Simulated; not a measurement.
# AlF2H3OSi: molecular dynamics, part 2 of 2

The plan is to follow the molecule's vibrations and see whether its bonds hold. The start is relaxed first. Runs: 40 steps of 4 fs under a Langevin thermostat at 1500 K; 150 steps of 1 fs under a Langevin thermostat at 200 K.

RKS PBE0/def2-SVP. The steps go on from the part before.

## (6) Run 2

150 steps of 1 fs under a Langevin thermostat at 200 K, starting from the last frame of an earlier run, with new velocities.

input.yaml

```yaml
crystal:
  periodic: [false, false, false]
  atoms:
    - { symbol: Al, position_ang: [0.059821, -0.308015, 0.251696] }
    - { symbol: F, position_ang: [0.528261, 0.486983, 1.722253] }
    - { symbol: O, position_ang: [1.151708, -1.265423, -0.792739] }
    - { symbol: Si, position_ang: [2.272891, -1.564925, -2.234474] }
    - { symbol: H, position_ang: [3.371348, -11.804651, 3.7864] }
    - { symbol: H, position_ang: [1.623904, -3.156681, -2.204159] }
    - { symbol: H, position_ang: [6.840678, -6.513131, 1.367698] }
    - { symbol: F, position_ang: [-1.544583, -0.28495, -0.524389] }
basis:
  gaussian: { orbitals: def2-SVP }
hamiltonian:
  xc: pbe0
md:
  timestep: 1.0
  n_steps: 150
  ensemble: nvt_langevin
  temperature: 200.0
  initial_velocities: maxwell_boltzmann
  seed: 856079
  friction: 0.001
```

The run is started by

```bash
$ dft run input.yaml --threads 2 --pin off --max-ram 3072MiB --backend cpu --events-out ev --progress --plain --runs-dir out
```

Log, cut to the lines that bear on the results:

```text
Warning: RAYON_NUM_THREADS=2 ignored (pool sized by the plan → 2); use --threads N
[...]
Functional definition: PBE0
[...]
907 factors; integrals over basis functions are off by at most 3.7e-4 eV
[...]
mean field -21974.71469015 eV, -807.5558698664 hartree, gradient 1.2e-5 eV, S^2 0.000000; 2 other end points of the search recorded, 0 dependent functions left out
[...]
reference -21974.71475270 eV, -807.5558721652 hartree; 28, 28 occupied and 65, 65 virtual orbitals, 907 factors
md step     0: t =     0.00 fs  T =   175.0 K  F+E_penalty+E_count = -21974.71469015 eV  E_kin = 0.180964 eV  (71 SCF iters)
[...]
md step    19: t =    19.00 fs  T =  1104.3 K  F+E_penalty+E_count = -21975.65709729 eV  E_kin = 1.141918 eV  (34 SCF iters)
[...]
md step    38: t =    38.00 fs  T =   787.3 K  F+E_penalty+E_count = -21975.38691205 eV  E_kin = 0.814167 eV  (52 SCF iters)
[...]
md step    57: t =    57.00 fs  T =   695.8 K  F+E_penalty+E_count = -21975.31229839 eV  E_kin = 0.719530 eV  (40 SCF iters)
[...]
md step    74: t =    74.00 fs  T =   716.9 K  F+E_penalty+E_count = -21975.33863570 eV  E_kin = 0.741345 eV  (39 SCF iters)
md step    75: t =    75.00 fs  T =   838.8 K  F+E_penalty+E_count = -21975.46171040 eV  E_kin = 0.867381 eV  (36 SCF iters)
```

## (7) More of the same log: dynamics from the last frame of an earlier run

Output, continued, cut to the lines that bear on the results:

```text
md step    76: t =    76.00 fs  T =   926.3 K  F+E_penalty+E_count = -21975.54696297 eV  E_kin = 0.957840 eV  (36 SCF iters)
[...]
md step    94: t =    94.00 fs  T =   942.7 K  F+E_penalty+E_count = -21975.51083709 eV  E_kin = 0.974788 eV  (37 SCF iters)
[...]
md step   112: t =   112.00 fs  T =  2106.6 K  F+E_penalty+E_count = -21976.77320785 eV  E_kin = 2.178346 eV  (36 SCF iters)
[...]
md step   130: t =   130.00 fs  T = 55632.1 K  F+E_penalty+E_count = -21975.05687764 eV  E_kin = 57.528052 eV  (34 SCF iters)
[...]
md step   148: t =   148.00 fs  T = 54267.0 K  F+E_penalty+E_count = -21975.43606123 eV  E_kin = 56.116428 eV  (36 SCF iters)
[...]
md step   149: t =   149.00 fs  T = 54085.2 K  F+E_penalty+E_count = -21975.34743636 eV  E_kin = 55.928459 eV  (40 SCF iters)
[...]
md step   150: t =   150.00 fs  T = 53883.7 K  F+E_penalty+E_count = -21975.27378789 eV  E_kin = 55.720107 eV  (98 SCF iters)
Total energy: -21975.27385107 eV, -807.5764186512 hartree
Atom 0 at     0.022550    -0.556682     0.064746 Å, force    -0.941391    -0.219723    -1.804699 eV/Å
Atom 1 at     0.739861    -0.390371     1.429293 Å, force     1.600344     0.552689     3.935495 eV/Å
Atom 2 at     0.997665    -0.810386    -1.210069 Å, force     1.717884    -0.595648    -2.057274 eV/Å
Atom 3 at     2.433015    -1.394834    -1.859798 Å, force    -0.876102     1.044805    -1.528568 eV/Å
Atom 4 at     9.603290   -15.729893   -19.672130 Å, force    -0.000218     0.000325     0.000827 eV/Å
Atom 5 at     2.933906    -2.069846    -0.682593 Å, force     0.589998    -0.886696     1.527888 eV/Å
Atom 6 at    -1.495336     0.131520    20.462390 Å, force     0.000229    -0.000319    -0.000813 eV/Å
Atom 7 at    -1.554853    -0.516469    -0.153704 Å, force    -2.090744     0.104566    -0.072856 eV/Å
Dipole moment:     0.068829    -0.037282     0.065426 e Å
```

Run time: 4 min. Hardware: 2 threads of Arm Neoverse V2, shared host; peak memory 0.14 GiB.

## (8) The trajectory

The trajectory, every 11 steps (energies from step 0):

| time (fs) | T (K) | potential energy change (meV/atom) |
| --- | --- | --- |
| 0.0 | 175 | 0.0 |
| 11.0 | 1074 | -117.7 |
| 22.0 | 999 | -109.5 |
| 33.0 | 494 | -42.9 |
| 44.0 | 945 | -106.4 |
| 55.0 | 710 | -76.9 |
| 66.0 | 470 | -45.4 |
| 77.0 | 961 | -106.8 |
| 88.0 | 969 | -103.8 |
| 99.0 | 908 | -94.1 |
| 110.0 | 1681 | -199.0 |
| 121.0 | 60179 | -459.4 |
| 132.0 | 55399 | -44.5 |
| 143.0 | 54721 | -87.8 |
| 150.0 | 53884 | -69.9 |

time (fs), T (K) and a bar:
```
      0.0        175 
      7.0        556 
     13.0       1147 #
     20.0       1086 
     26.0        631 
     33.0        494 
     39.0        878 
     46.0       1179 #
     52.0        813 
     59.0        550 
     65.0        490 
     72.0        497 
     78.0        944 
     85.0       1168 #
     91.0        952 
     98.0        819 
    104.0        944 
    111.0       1885 #
    117.0       4981 ###
    124.0      56098 ##############################
    130.0      55632 ##############################
    137.0      55298 ##############################
    143.0      54721 #############################
    150.0      53884 #############################
```

## (9) Snapshots as a file

Positions (Å) and forces (eV/Å):

```xyz
8
time_fs=19.0 T=1104 dE=-0.9424
Al    0.058   -0.399    0.155    1.222    0.095    0.110
F     0.528    0.363    1.530    0.069   -0.097    0.158
O     1.170   -1.158   -0.871   -1.255   -0.179    1.449
Si    2.189   -1.501   -2.054    1.650   -1.252   -2.066
H     3.249  -11.762    3.523    0.018    0.029   -0.013
H     2.131   -3.179   -2.385   -0.313    1.370    0.699
H     6.723   -6.161    1.043   -0.019   -0.027    0.012
F    -1.453   -0.239   -0.370   -1.371    0.061   -0.349
8
time_fs=38.0 T=787 dE=-0.6722
Al    0.062   -0.456    0.056   -2.695    0.988    0.575
F     0.547    0.234    1.406    0.842    0.836    2.016
O     1.148   -1.147   -0.893   -0.447    0.159    0.248
Si    2.238   -1.437   -1.997    1.674   -2.630   -1.653
H     3.178  -11.643    3.162    0.018    0.030   -0.012
H     1.967   -3.060   -1.706    0.803    0.939   -0.795
H     6.495   -5.886    0.821   -0.018   -0.030    0.012
F    -1.534   -0.178   -0.221   -0.177   -0.291   -0.390
8
time_fs=56.0 T=696 dE=-0.6120
Al   -0.091   -0.419    0.086    1.816    0.163    0.628
F     0.647    0.210    1.522   -1.161   -0.722   -1.682
O     1.098   -1.208   -0.947    0.548   -0.130   -0.819
Si    2.445   -1.478   -2.103   -1.601   -0.100    1.497
H     3.149  -11.434    2.696    0.019    0.034   -0.012
H     2.891   -3.080   -2.010   -0.747    1.095    0.345
H     6.281   -5.761    0.724   -0.021   -0.033    0.011
F    -1.733   -0.152   -0.165    1.146   -0.307    0.032
8
time_fs=75.0 T=839 dE=-0.7470
Al   -0.090   -0.407    0.112    0.905   -1.799   -3.178
F     0.619    0.090    1.470    0.401    0.500    1.157
O     1.080   -1.235   -1.056   -0.374    1.167    0.561
Si    2.489   -1.445   -2.087   -1.828   -0.331    1.713
H     3.182  -11.092    2.147    0.025    0.047   -0.013
H     2.917   -2.906   -1.564   -0.240    0.677   -0.245
H     5.963   -5.822    0.677   -0.029   -0.043    0.010
F    -1.742   -0.183   -0.107    1.140   -0.218   -0.006
8
time_fs=94.0 T=943 dE=-0.7961
Al    0.034   -0.528   -0.051   -2.901    2.614    5.664
F     0.590   -0.015    1.460    0.090   -0.400   -0.957
O     1.000   -1.076   -1.133    1.069   -1.474   -2.461
Si    2.352   -1.390   -1.915    2.345   -0.004   -1.985
H     3.316  -10.571    1.565    0.055    0.112   -0.022
H     2.783   -2.626   -1.170    0.114   -0.580    0.363
H     5.503   -6.111    0.685   -0.057   -0.108    0.020
F    -1.574   -0.257   -0.049   -0.715   -0.159   -0.623
8
time_fs=112.0 T=2107 dE=-2.0585
Al    0.034   -0.530    0.070   -0.236   -0.622   -2.527
F     0.631   -0.127    1.487    1.138    0.433    1.891
O     0.861   -1.003   -1.350    1.439   -0.211    0.521
Si    2.448   -1.394   -1.892   -1.159    0.492   -0.058
H     3.688   -9.569    0.942    0.422    1.009   -0.031
H     2.760   -2.583   -0.970   -0.092   -0.152    0.225
H     4.841   -6.812    0.858   -0.423   -1.008    0.030
F    -1.567   -0.341   -0.094   -1.090    0.060   -0.052
8
time_fs=131.0 T=55587 dE=-0.3398
Al    0.008   -0.554    0.056    0.389    0.315    0.564
F     0.776   -0.211    1.663   -1.527   -0.722   -3.288
O     0.892   -0.936   -1.454    0.294    0.347    1.954
Si    2.498   -1.395   -1.885   -1.429    1.220   -0.909
H     6.214  -11.016   -6.867   -0.002    0.002    0.006
H     2.686   -2.356   -0.802    0.327   -1.035    1.162
H     2.078   -4.982    8.196    0.002   -0.002   -0.006
F    -1.692   -0.424   -0.160    1.946   -0.125    0.517
8
time_fs=150.0 T=53884 dE=-0.5591
Al    0.023   -0.557    0.065   -0.941   -0.220   -1.805
F     0.740   -0.390    1.429    1.600    0.553    3.936
O     0.998   -0.810   -1.210    1.718   -0.596   -2.057
Si    2.433   -1.395   -1.860   -0.876    1.045   -1.529
H     9.603  -15.730  -19.672    0.000    0.000    0.001
H     2.934   -2.070   -0.683    0.590   -0.887    1.528
H    -1.495    0.132   20.462    0.000    0.000   -0.001
F    -1.555   -0.516   -0.154   -2.091    0.105   -0.073
```

On run 2: This run starts from the wreck of the unstable one, so it says nothing of the intended system. The temperature runs away to 60179 K: the integration has become unstable, and nothing after that is physical.

## (10) Outcome

The summary covers parts 1 to 2.

```
                               quantity                                      value
                relaxation of the start                    8 moves, 0.375 eV lower
                          run 1: length                           40 steps of 4 fs
run 1: temperature, first and last step                            1312 and 1874 K
        run 1: temperature, second half          mean 3967 K, from 1424 to 13246 K
   run 1: potential energy, second half  +1359 meV/atom from this run's first step
          run 1: bonds formed or broken                                          4
                          run 2: length                          150 steps of 1 fs
run 2: temperature, first and last step                            175 and 53884 K
        run 2: temperature, second half          mean 23034 K, from 768 to 60179 K
   run 2: potential energy, second half   -139 meV/atom from this run's first step
          run 2: bonds formed or broken                                          0
```

In words: Mean temperatures of the second halves: none that means anything (unstable run), none that means anything (unstable run). Bonds changed in run 1 (an artefact of the unstable or too long step). A run of 150 fs with 8 atoms shows the motion but fixes no equilibrium value. The nuclei move classically, without zero-point motion, which matters most for hydrogen.
